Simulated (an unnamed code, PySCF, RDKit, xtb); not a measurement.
# Solving C2H4Li2O, step by step, part 2 of 2

Task: start from the formula C2H4Li2O, draw up candidate structures, narrow them down in stages, and characterise the one that lies lowest at 298.15 K.

xtb, the unnamed code and PySCF; isolated molecules.

## Step 10: The ranking

Energies in kcal/mol from c287a; G adds the thermal terms to the CCSD(T)/def2-TZVP energy. The columns left of the relaxed level are at the tight-binding geometries.

```csv
label,SMILES,spin,GFN2-xTB,HF/STO-3G,r2SCAN-D4/def2-SVP,B3LYP/6-31G*,HF/def2-TZVP,MP2/def2-TZVP,CCSD(T)/def2-TZVP,G,share at equilibrium,T1
c287a,[CH2][CH][O]1[Li][H][Li]1 ‡,singlet,0.0,0.0,0.0,0.0,0.0,0.0,0.0,0.0,100.0 %,0.013
```

‡ marks the bonded skeleton alone, with all bonds drawn single: no Lewis structure was assigned that passes a check against the bond lengths.

Lowest found: c287a, `[CH2][CH][O]1[Li][H][Li]1` ‡, a singlet of point group Cs. Bond lengths: C1–C2 1.343 Å, C1–O5 1.341 Å, Li3–O5 1.788 Å, Li4–O5 1.788 Å, Li3–H6 1.779 Å, Li4–H6 1.779 Å, C1–H7 1.097 Å, C2–H8 1.085 Å, C2–H9 1.088 Å. Some angles: C2–C1–O5 126.2°, C1–O5–Li3 139.2°, C1–O5–Li4 139.2°, Li3–O5–Li4 80.7°, Li3–H6–Li4 81.2°, C1–C2–H8 120.3°, C1–C2–H9 121.6°, C2–C1–H7 119.2°, O5–C1–H7 114.6°, O5–Li3–H6 99.0°. H6 bridges Li3 and Li4 (1.779 and 1.779 Å).

```xyz
9

C    -1.6948    0.1335   -1.3228
C    -2.6014   -0.0157   -2.3021
Li    0.7296    1.7218   -1.7975
Li   -0.8484    2.8266   -0.5118
O    -0.8518    1.1664   -1.1753
H     0.7454    3.3578   -1.0981
H    -1.6063   -0.6430   -0.5524
H    -3.2380   -0.8937   -2.3299
H    -2.7221    0.7292   -3.0852
```

‡ marks the bonded skeleton alone, with all bonds drawn single: no Lewis structure was assigned that passes a check against the bond lengths.

## Step 11: Density, orbitals and dipole (PBE0/def2-TZVPD)

Input file input.yaml:

```yaml
crystal:
  periodic: [false, false, false]
  atoms:
    - {symbol: C, position_ang: [-1.694798, 0.133450, -1.322787]}
    - {symbol: C, position_ang: [-2.601370, -0.015667, -2.302111]}
    - {symbol: Li, position_ang: [0.729579, 1.721810, -1.797477]}
    - {symbol: Li, position_ang: [-0.848368, 2.826597, -0.511766]}
    - {symbol: O, position_ang: [-0.851751, 1.166380, -1.175331]}
    - {symbol: H, position_ang: [0.745386, 3.357844, -1.098085]}
    - {symbol: H, position_ang: [-1.606341, -0.643039, -0.552389]}
    - {symbol: H, position_ang: [-3.237977, -0.893650, -2.329874]}
    - {symbol: H, position_ang: [-2.722056, 0.729187, -3.085243]}
basis:
  gaussian: {orbitals: def2-TZVPD}
hamiltonian: {xc: pbe0}
output: {forces: true, orbitals: {seedname: orbitals}}
```

Started as:

```sh
dft run input.yaml --threads 1 --pin off --max-ram 2610MiB --events-out events.jsonl --progress --plain --runs-dir runs
```

What it wrote (excerpt; [...] marks lines left out):

```text
Warning: RAYON_NUM_THREADS=1 ignored (pool sized by the plan → 1); use --threads N
Functional definition: PBE0
  name "PBE0"
[...]
1066 factors; their error is unknown
[...]
mean field -4592.58012012 eV, -168.7742064516 hartree, gradient 5.5e-5 eV, S^2 0.000000; 0 other end points of the search recorded, 0 dependent functions left out
[...]
reference -4592.58018353 eV, -168.7742087822 hartree; 15, 15 occupied and 169, 169 virtual orbitals, 1066 factors
Total energy: -4592.58018353 eV, -168.7742087822 hartree
Atom 0 at    -1.694798     0.133450    -1.322787 Å, force     0.190112     0.464841    -0.165835 eV/Å
Atom 1 at    -2.601370    -0.015667    -2.302111 Å, force     0.208932     0.039050     0.222023 eV/Å
Atom 2 at     0.729579     1.721810    -1.797477 Å, force    -0.084719     0.103181     0.088628 eV/Å
Atom 3 at    -0.848368     2.826597    -0.511766 Å, force     0.127830    -0.046584    -0.085069 eV/Å
Atom 4 at    -0.851751     1.166380    -1.175331 Å, force    -0.415529    -0.485876    -0.092029 eV/Å
Atom 5 at     0.745386     3.357844    -1.098085 Å, force    -0.097832    -0.132189    -0.006423 eV/Å
Atom 6 at    -1.606341    -0.643039    -0.552389 Å, force    -0.034128     0.042709    -0.077416 eV/Å
Atom 7 at    -3.237977    -0.893650    -2.329874 Å, force     0.077146     0.065320     0.038448 eV/Å
Atom 8 at    -2.722056     0.729187    -3.085243 Å, force     0.028189    -0.050451     0.077672 eV/Å
Dipole moment:     0.088283     0.002522     0.105521 e Å
```

Wall time 2.8 s (1 thread of AMD EPYC 9B45 (Zen 5), shared host).

## Step 12: Frequencies after a tight-binding relaxation (GFN2-xTB)

Input file start.xyz:

```xyz
9
c287a
C     -1.694798     0.133450    -1.322787
C     -2.601370    -0.015667    -2.302111
Li     0.729579     1.721810    -1.797477
Li    -0.848368     2.826597    -0.511766
O     -0.851751     1.166380    -1.175331
H      0.745386     3.357844    -1.098085
H     -1.606341    -0.643039    -0.552389
H     -3.237977    -0.893650    -2.329874
H     -2.722056     0.729187    -3.085243
```

Started as:

```sh
xtb start.xyz --gfn 2 --ohess tight
```

What it wrote (excerpt; [...] marks lines left out):

```text
* xtb version 6.7.1
[...]
          :  # basis functions                  24          :
[...]
          :  # electrons                        20          :
[...]
          :  Hamiltonian                  GFN2-xTB          :
[...]
          :  net charge                          0          :
          :  unpaired electrons                  0          :
[...]
   *** convergence criteria satisfied after 12 iterations ***
[...]
   *** GEOMETRY OPTIMIZATION CONVERGED AFTER 11 ITERATIONS ***
[...]
   *** convergence criteria satisfied after 3 iterations ***
[...]
         ::                     SUMMARY                     ::
         :::::::::::::::::::::::::::::::::::::::::::::::::::::
         :: total energy             -10.982141639241 Eh    ::
         :: gradient norm              0.000046773404 Eh/a0 ::
         :: HOMO-LUMO gap              4.392813962252 eV    ::
         ::.................................................::
         :: SCC energy               -11.117948826682 Eh    ::
         :: -> isotropic ES            0.079458116443 Eh    ::
         :: -> anisotropic ES          0.010728259604 Eh    ::
         :: -> anisotropic XC         -0.000206645673 Eh    ::
         :: -> dispersion             -0.004605241409 Eh    ::
         :: repulsion energy           0.135807187441 Eh    ::
         :: add. restraining           0.000000000000 Eh    ::
         :: total charge              -0.000000000000 e     ::
         :::::::::::::::::::::::::::::::::::::::::::::::::::::
[...]
        10        2.0000           -0.3331300              -9.0649 (HOMO)
        11                         -0.1716970              -4.6721 (LUMO)
[...]
molecular dipole:
                 x           y           z       tot (Debye)
 q only:        0.694       0.810       0.155
   full:        0.279       0.237       0.137       0.993
molecular quadrupole (traceless):
[...]
          | TOTAL ENERGY              -10.982141639242 Eh   |
          | TOTAL ENTHALPY            -10.923923524877 Eh   |
          | TOTAL FREE ENERGY         -10.958925347364 Eh   |
          | GRADIENT NORM               0.000046740098 Eh/α |
[...]
```

## Step 13: Electronic excitations (TD-B3LYP/def2-SVPD)

An in-house driver calls PySCF's response routines at TD-B3LYP/def2-SVPD; it has no typed input.

What it wrote:

```text
coarse grid: 7888 points
cycle   1  E = -168.6545922267  dE =  2.216e-01  |g| = 8.754e-01  |ddm| = 3.560e+00
cycle   2  E = -167.9773483100  dE =  6.772e-01  |g| = 1.957e+00  |ddm| = 2.598e+00
cycle   3  E = -168.8051731779  dE = -8.278e-01  |g| = 2.521e-01  |ddm| = 1.939e+00
cycle   4  E = -168.8159871746  dE = -1.081e-02  |g| = 1.521e-01  |ddm| = 4.452e-01
cycle   5  E = -168.8218859452  dE = -5.899e-03  |g| = 2.521e-02  |ddm| = 1.720e-01
cycle   6  E = -168.8220553505  dE = -1.694e-04  |g| = 8.337e-03  |ddm| = 4.379e-02
cycle   7  E = -168.8220737021  dE = -1.835e-05  |g| = 8.745e-04  |ddm| = 1.121e-02
cycle   8  E = -168.8220739717  dE = -2.696e-07  |g| = 1.353e-04  |ddm| = 2.130e-03
final grid: 76808 points
cycle   9  E = -168.8442300208  dE = -9.190e-05  |g| = 6.539e-03  |ddm| = 1.064e-01
cycle  10  E = -168.8442165661  dE =  1.345e-05  |g| = 1.069e-02  |ddm| = 1.651e-02
cycle  11  E = -168.8442393294  dE = -2.276e-05  |g| = 1.743e-03  |ddm| = 9.529e-03
cycle  12  E = -168.8442400544  dE = -7.249e-07  |g| = 3.525e-04  |ddm| = 2.285e-03
cycle  13  E = -168.8442400851  dE = -3.074e-08  |g| = 1.261e-04  |ddm| = 5.597e-04
cycle  14  E = -168.8442400882  dE = -3.082e-09  |g| = 5.527e-05  |ddm| = 1.631e-04
cycle  15  E = -168.8442400890  dE = -8.441e-10  |g| = 1.696e-06  |ddm| = 6.592e-05
converged SCF energy = -168.8442400890

Static polarisability (au): isotropic 57.785, principal 51.387 53.078 68.888

Singlet excitations
state   eV       nm        f      main configurations
  1   4.3621    284.2   0.00440   H->L 0.98
  2   4.5553    272.2   0.00209   H->L+1 0.99
  3   4.7207    262.6   0.10402   H-1->L+1 0.99
  4   4.7837    259.2   0.00156   H-1->L 0.98
  5   4.9732    249.3   0.00151   H->L+2 0.99
  6   5.2502    236.2   0.12395   H-1->L+2 0.99
  7   5.7009    217.5   0.01055   H-2->L 0.96
  8   5.8272    212.8   0.02322   H->L+4 0.92

Triplet excitations (Tamm-Dancoff, eV): 4.2242 4.3423 4.4441
```

The roots found:

```csv
excited state,energy (eV),strength
1,4.362,0.0044
2,4.555,0.0021
3,4.721,0.1040
4,4.784,0.0016
5,4.973,0.0015
6,5.250,0.1240
7,5.701,0.0106
8,5.827,0.0232
```

## Step 14: NMR shieldings (GIAO PBE0/pcSseg-1)

An in-house driver calls PySCF's response routines at GIAO PBE0/pcSseg-1; it has no typed input.

What it wrote:

```text
coarse grid: 7888 points
cycle   1  E = -168.5245899330  dE =  2.345e-01  |g| = 8.563e-01  |ddm| = 2.315e+00
cycle   2  E = -168.0947764732  dE =  4.298e-01  |g| = 1.669e+00  |ddm| = 1.760e+00
cycle   3  E = -168.6610920897  dE = -5.663e-01  |g| = 2.225e-01  |ddm| = 1.325e+00
cycle   4  E = -168.6700066216  dE = -8.915e-03  |g| = 1.152e-01  |ddm| = 2.415e-01
cycle   5  E = -168.6732458862  dE = -3.239e-03  |g| = 2.148e-02  |ddm| = 9.150e-02
cycle   6  E = -168.6733602818  dE = -1.144e-04  |g| = 6.704e-03  |ddm| = 2.342e-02
cycle   7  E = -168.6733715006  dE = -1.122e-05  |g| = 5.733e-04  |ddm| = 5.564e-03
cycle   8  E = -168.6733716101  dE = -1.095e-07  |g| = 1.265e-04  |ddm| = 8.861e-04
final grid: 76808 points
cycle   9  E = -168.6920664361  dE = -9.483e-05  |g| = 5.607e-03  |ddm| = 2.049e-02
cycle  10  E = -168.6920660280  dE =  4.081e-07  |g| = 5.989e-03  |ddm| = 1.073e-02
cycle  11  E = -168.6920747857  dE = -8.758e-06  |g| = 8.237e-04  |ddm| = 5.131e-03
cycle  12  E = -168.6920748744  dE = -8.861e-08  |g| = 4.083e-04  |ddm| = 7.137e-04
cycle  13  E = -168.6920749036  dE = -2.927e-08  |g| = 1.022e-04  |ddm| = 3.276e-04
cycle  14  E = -168.6920749059  dE = -2.242e-09  |g| = 4.819e-05  |ddm| = 1.182e-04
cycle  15  E = -168.6920749065  dE = -5.944e-10  |g| = 1.437e-06  |ddm| = 3.416e-05
converged SCF energy = -168.6920749065

GIAO shielding tensors (ppm)
atom      isotropic    diamagn.    paramagn.     s11        s22        s33       span
  0 C       19.231     247.554    -228.323    -93.791     48.194    103.290    197.081
  1 C       93.696     254.718    -161.022     -7.223    138.004    150.306    157.528
  2 Li      89.803     101.642     -11.840     83.461     88.542     97.405     13.944
  3 Li      89.801     101.720     -11.919     83.464     88.540     97.399     13.935
  4 O      156.128     396.413    -240.285     79.125    166.099    223.160    144.035
  5 H       27.542      28.083      -0.541     25.793     26.552     30.282      4.489
  6 H       24.275      31.232      -6.957     21.746     24.151     26.927      5.181
  7 H       27.589      29.515      -1.926     25.494     26.793     30.480      4.985
  8 H       27.186      29.548      -2.362     24.493     26.399     30.665      6.172
```

Isotropic shieldings (absolute, not shifts):

```csv
atoms,shielding (ppm)
C1,19.2
C2,93.7
Li3,89.8
Li4,89.8
O5,156.1
H6,27.54
H7,24.27
H8,27.59
H9,27.19
```

## Step 15: The cation at the same geometry (PBE0/def2-TZVPD)

input.yaml: that of step 11 with these lines changed.

```diff
@@ -14,3 +14,4 @@
   gaussian: {orbitals: def2-TZVPD}
-hamiltonian: {xc: pbe0}
-output: {forces: true, orbitals: {seedname: orbitals}}
+total_charge: 1
+magnetization: {spin_polarized: true, initial_magnetization: 1}
+hamiltonian: {xc: {name: PBE0}}
```

Started as:

```sh
dft run input.yaml --threads 1 --pin off --max-ram 2610MiB --events-out events.jsonl --progress --plain --runs-dir runs
```

What it wrote:

```text
Warning: RAYON_NUM_THREADS=1 ignored (pool sized by the plan → 1); use --threads N
Functional definition: PBE0
  name "PBE0"
  parameter a = 0.25
  parameter kappa = 0.804
  parameter beta = 0.06672455060314922
  exchange = (1 - a)*pbe_x(kappa = kappa, mu = beta*pi^2/3) + a*exact_x
  correlation = pbe_c(beta = beta)
1066 factors; their error is unknown
mean field evaluation 1: about -4564.6380 eV, gradient 6.9e1 eV
mean field evaluation 2: about -4439.8196 eV, gradient 1.4e2 eV
mean field evaluation 4: about -4581.8838 eV, gradient 2.0e1 eV
mean field evaluation 8: about -4582.5753 eV, gradient 1.5e1 eV
mean field evaluation 16: about -4584.5777 eV, gradient 3.5e-1 eV
mean field evaluation 32: about -4584.5792 eV, gradient 2.4e-4 eV
mean field -4584.57940488 eV, -168.4801855897 hartree, gradient 1.4e-5 eV, S^2 0.761289; 3 other end points of the search recorded, 0 dependent functions left out
reference -4584.57945733 eV, -168.4801875174 hartree; 15, 14 occupied and 169, 170 virtual orbitals, 1066 factors
Total energy: -4584.57945733 eV, -168.4801875174 hartree
```

Run time: 8.7 s. Hardware: 1 thread of AMD EPYC 9B45 (Zen 5), shared host.

Difference from the parent: 8.00 eV.

## Step 16: The anion at the same geometry (PBE0/def2-TZVPD)

input.yaml: that of step 15 with these lines changed.

```diff
@@ -13,5 +13,11 @@
 basis:
-  gaussian: {orbitals: def2-TZVPD}
-total_charge: 1
-magnetization: {spin_polarized: true, initial_magnetization: 1}
-hamiltonian: {xc: {name: PBE0}}
+  gaussian:
+    orbitals: def2-TZVPD
+total_charge: -1
+magnetization:
+  spin_polarized: true
+  initial_magnetization: 1
+hamiltonian:
+  xc: {name: PBE0}
+scf:
+  lower_state_search: off
```

Started as:

```sh
dft run input.yaml --threads 1 --pin off --max-ram 2610MiB --events-out events.jsonl --progress --plain --runs-dir runs
```

What it wrote (excerpt; [...] marks lines left out):

```text
Warning: RAYON_NUM_THREADS=1 ignored (pool sized by the plan → 1); use --threads N
Functional definition: PBE0
  name "PBE0"
[...]
1066 factors; their error is unknown
[...]
mean field -4592.41549010 eV, -168.7681564102 hartree, gradient 8.1e-6 eV, S^2 0.750144; 0 other end points of the search recorded, 0 dependent functions left out
reference -4592.41554351 eV, -168.7681583729 hartree; 16, 15 occupied and 168, 169 virtual orbitals, 1066 factors
Total energy: -4592.41554351 eV, -168.7681583729 hartree
Checks for a lower state left out: stability, starts, cluster_reference, orbital_swaps, neighbouring_geometries, increment
```

Run time: 2.7 s. Hardware: 1 thread of AMD EPYC 9B45 (Zen 5), shared host.

Parent less the species with the added electron: -0.16 eV. The extra electron isn't bound at this geometry, so the number measures the basis, not the molecule.

## Step 17: The triplet at the same geometry (PBE0/def2-TZVPD)

Input file input.yaml:

```yaml
crystal:
  periodic: [false, false, false]
  atoms:
    - symbol: C
      position_ang: [-1.694798, 0.133450, -1.322787]
    - symbol: C
      position_ang: [-2.601370, -0.015667, -2.302111]
    - symbol: Li
      position_ang: [0.729579, 1.721810, -1.797477]
    - symbol: Li
      position_ang: [-0.848368, 2.826597, -0.511766]
    - symbol: O
      position_ang: [-0.851751, 1.166380, -1.175331]
    - symbol: H
      position_ang: [0.745386, 3.357844, -1.098085]
    - symbol: H
      position_ang: [-1.606341, -0.643039, -0.552389]
    - symbol: H
      position_ang: [-3.237977, -0.893650, -2.329874]
    - symbol: H
      position_ang: [-2.722056, 0.729187, -3.085243]
basis:
  gaussian:
    orbitals: def2-TZVPD
magnetization:
  spin_polarized: true
  initial_magnetization: 2
hamiltonian:
  xc: {name: PBE0}
```

Started as:

```sh
dft run input.yaml --threads 1 --pin off --max-ram 2610MiB --events-out events.jsonl --progress --plain --runs-dir runs
```

What it wrote (excerpt; [...] marks lines left out):

```text
Warning: RAYON_NUM_THREADS=1 ignored (pool sized by the plan → 1); use --threads N
Functional definition: PBE0
  name "PBE0"
[...]
1066 factors; their error is unknown
[...]
mean field -4588.49296650 eV, -168.6240063268 hartree, gradient 2.8e-6 eV, S^2 2.008693; 19 other end points of the search recorded, 0 dependent functions left out
reference -4588.49303615 eV, -168.6240088862 hartree; 16, 14 occupied and 168, 170 virtual orbitals, 1066 factors
Total energy: -4588.49303615 eV, -168.6240088862 hartree
```

Wall time 36 s (1 thread of AMD EPYC 9B45 (Zen 5), shared host); peak memory 0.66 GiB.

It lies 4.09 eV above the singlet.

## Step 18: Stability of the closed-shell solution (PBE0/def2-SVP)

Input file input.py:

```python
from pyscf import gto, dft

mol = gto.Mole()
mol.atom = [
    ('C', (-1.694798, 0.133450, -1.322787)),
    ('C', (-2.601370, -0.015667, -2.302111)),
    ('Li', (0.729579, 1.721810, -1.797477)),
    ('Li', (-0.848368, 2.826597, -0.511766)),
    ('O', (-0.851751, 1.166380, -1.175331)),
    ('H', (0.745386, 3.357844, -1.098085)),
    ('H', (-1.606341, -0.643039, -0.552389)),
    ('H', (-3.237977, -0.893650, -2.329874)),
    ('H', (-2.722056, 0.729187, -3.085243)),
]
mol.verbose = 3
mol.basis = 'def2-svp'
mol.max_memory = 1860
mol.build()

myscf = dft.RKS(mol, xc='pbe0')
myscf = myscf.density_fit(auxbasis='def2-universal-jkfit')
myscf.max_cycle = 100
myscf.grids.level = 3
myscf.kernel()
if not myscf.converged:
    myscf = myscf.newton().run(myscf.mo_coeff, myscf.mo_occ)

energy = myscf.e_tot
print(f'total energy: {energy:.8f} hartree')
mo_i, mo_e, stable_i, stable_e = myscf.stability(internal=True, external=True, return_status=True)
print('stable: internal', stable_i, 'external', stable_e)
```

Started as:

```sh
OMP_NUM_THREADS=1 python input.py
```

What it wrote:

```text
converged SCF energy = -168.59096122591
total energy: -168.59096123 hartree
<class 'pyscf.df.df_jk.DFRKS'> wavefunction is stable in the internal stability analysis
<class 'pyscf.df.df_jk.DFRKS'> wavefunction is stable in the real -> complex stability analysis
<class 'pyscf.df.df_jk.DFRKS'> wavefunction is stable in the RHF/RKS -> UHF/UKS stability analysis
stable: internal True external True
```

## Step 19: Results

This closing draws on all 2 parts.

```
                                               quantity                                                                    value
                                 lowest structure found                                            hydrogen-bridged, singlet, Cs
                                                 funnel  78 starts, 52 minima at GFN2-xTB, 7 screening runs, 3 relaxed, 1 ranked
harmonic wavenumbers, lowest and highest (B3LYP/6-31G*)                                                         22 and 3253 cm⁻¹
                    rotational constants, same geometry                                                0.564, 0.131, 0.1239 cm⁻¹
                        dipole moment (PBE0/def2-TZVPD)                                                                   0.66 D
                          HOMO energy (PBE0/def2-TZVPD)                                                                 -5.95 eV
                          LUMO energy (PBE0/def2-TZVPD)                                                                 -0.37 eV
                        HOMO–LUMO gap (PBE0/def2-TZVPD)                                                                  5.58 eV
                 lowest excitation (TD-B3LYP/def2-SVPD)                                                      4.36 eV (f = 0.004)
           strongest of the states computed, same level                                                      5.25 eV (f = 0.124)
    lowest triplet excitation, same level, Tamm-Dancoff                                                                  4.22 eV
                             vertical ionisation energy                                                                  8.00 eV
                             vertical electron affinity                       -0.16 eV (unbound: the value depends on the basis)
                          vertical triplet less singlet                                                                 +4.09 eV
```

What this shows: a hydrogen-bridged structure, in which H6 bridges Li3 and Li4 (1.779 and 1.779 Å) comes out lowest. Only this structure reached the final ranking, so no rival was compared at the last level. Lowest found is not proven lowest: the search is finite, and each finalist counts with one conformer. Patterns outside the rules of the enumeration were met only by chance. Bonds to the alkali or alkaline-earth atom are largely ionic, and its place along soft bends is ill-defined.
